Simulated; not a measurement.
# TePt: the cost of one run

Method: DFT PBE+D3(BJ), scalar-relativistic, plane waves, PAW.

The COD entry's cell or inner coordinates are ideal or old and differ from later refinements, so a difference from it is no clean test against experiment.

3 further runs of the same task are left out: 3 that didn't finish.

## Step 1: The structure to begin with

The structure is trigonal, space group R-3m (No. 166). The conventional cell has a = 3.963 Å, b = 3.963 Å, c = 19.983 Å, α = 90.00°, β = 90.00°, γ = 120.00°. Te (site symmetry 3m) is surrounded by 3 Pt at 2.59 Å. Pt (site symmetry 3m) has 3 Te at 2.59 Å and 3 Pt at 2.72 Å as nearest neighbours.

Coordinates:

```xyz
4
Lattice="1.9816 1.1441 6.6610 -1.9816 1.1441 6.6610 0.0000 -2.2881 6.6610" Properties=species:S:1:pos:R:3 pbc="T T T"
Te    0.0000    0.0000   11.9499
Te    0.0000    0.0000    8.0332
Pt    0.0000    0.0000   17.3920
Pt    0.0000    0.0000    2.5911
```

The structure comes from the Crystallography Open Database.

## Step 7: Setting up the map

Atoms count from 1 in the order of the input.

The upper layer of a bilayer is slid over the lower one; relaxed at each slide: nothing; the origin of the map has Te5 above Te4; the distance between the facing planes is held at 3.83 Å.

The axes are (1) slide of the upper layer along the first cell vector, from Te5 above Te4: 6 values from 0.000 to 0.833, periodic; (2) slide of the upper layer along the second cell vector, from Te5 above Te4: 6 values from 0.000 to 0.833, periodic.

Nothing else is relaxed. Points are written as (first, second).

The two vectors of the plane (Å): (3.943, 0.000, 0.000); (-1.971, 3.414, 0.000).

(The set-up runs are not shown.)

## Step 8: The run at (0/6, 0/6) of the map's two axes

input.yaml reads:

```yaml
crystal:
  lattice:
    - [3.9425953958, 0.0, 0.0]
    - [-1.9712976979, 3.4143877696, 0.0]
    - [0.0, 0.0, 25.5723228354]
  atoms:
    - { symbol: Te, position: [0.0, 0.0, 0.1759714997] }
    - { symbol: Pt, position: [0.6666666667, 0.3333333333, 0.2255944503] }
    - { symbol: Pt, position: [0.3333333333, 0.6666666667, 0.2841817441] }
    - { symbol: Te, position: [0.0, 0.0, 0.3338046947] }
    - { symbol: Te, position: [0.0, 0.0, 0.4835759934] }
    - { symbol: Pt, position: [-0.6666666667, -0.3333333333, 0.533198944] }
    - { symbol: Pt, position: [-0.3333333333, -0.6666666667, 0.5917862378] }
    - { symbol: Te, position: [0.0, 0.0, 0.6414091884] }
basis:
  ecutwfc: 420
kpoints:
  mp_grid: { grid: [9, 9, 1] }
hamiltonian:
  xc: pbe
  pseudopotentials: { kind: paw, paw: { folder: soft_1 } }
  dispersion: d3bj
scf:
  occupations: { method: gaussian, width: 0.1 }
output:
  forces: true
  eigenvalues: true
  write_density: true
  write_potential: true
  elf: true
  volumetric_format: npy
efield:
  axis: 3
  dipole_correction: true
  ramp_width: 0.04
```

On the command line:

```
> dft run input.yaml --threads 4 --pin off --max-ram 12288MiB --backend cpu --events-out ev --progress --plain --runs-dir out
```

**Question.** How long does this run take on 4 threads of Arm Neoverse V2, shared host, and how much memory does it need?

About 11 s, with a peak of 0.96 GiB.
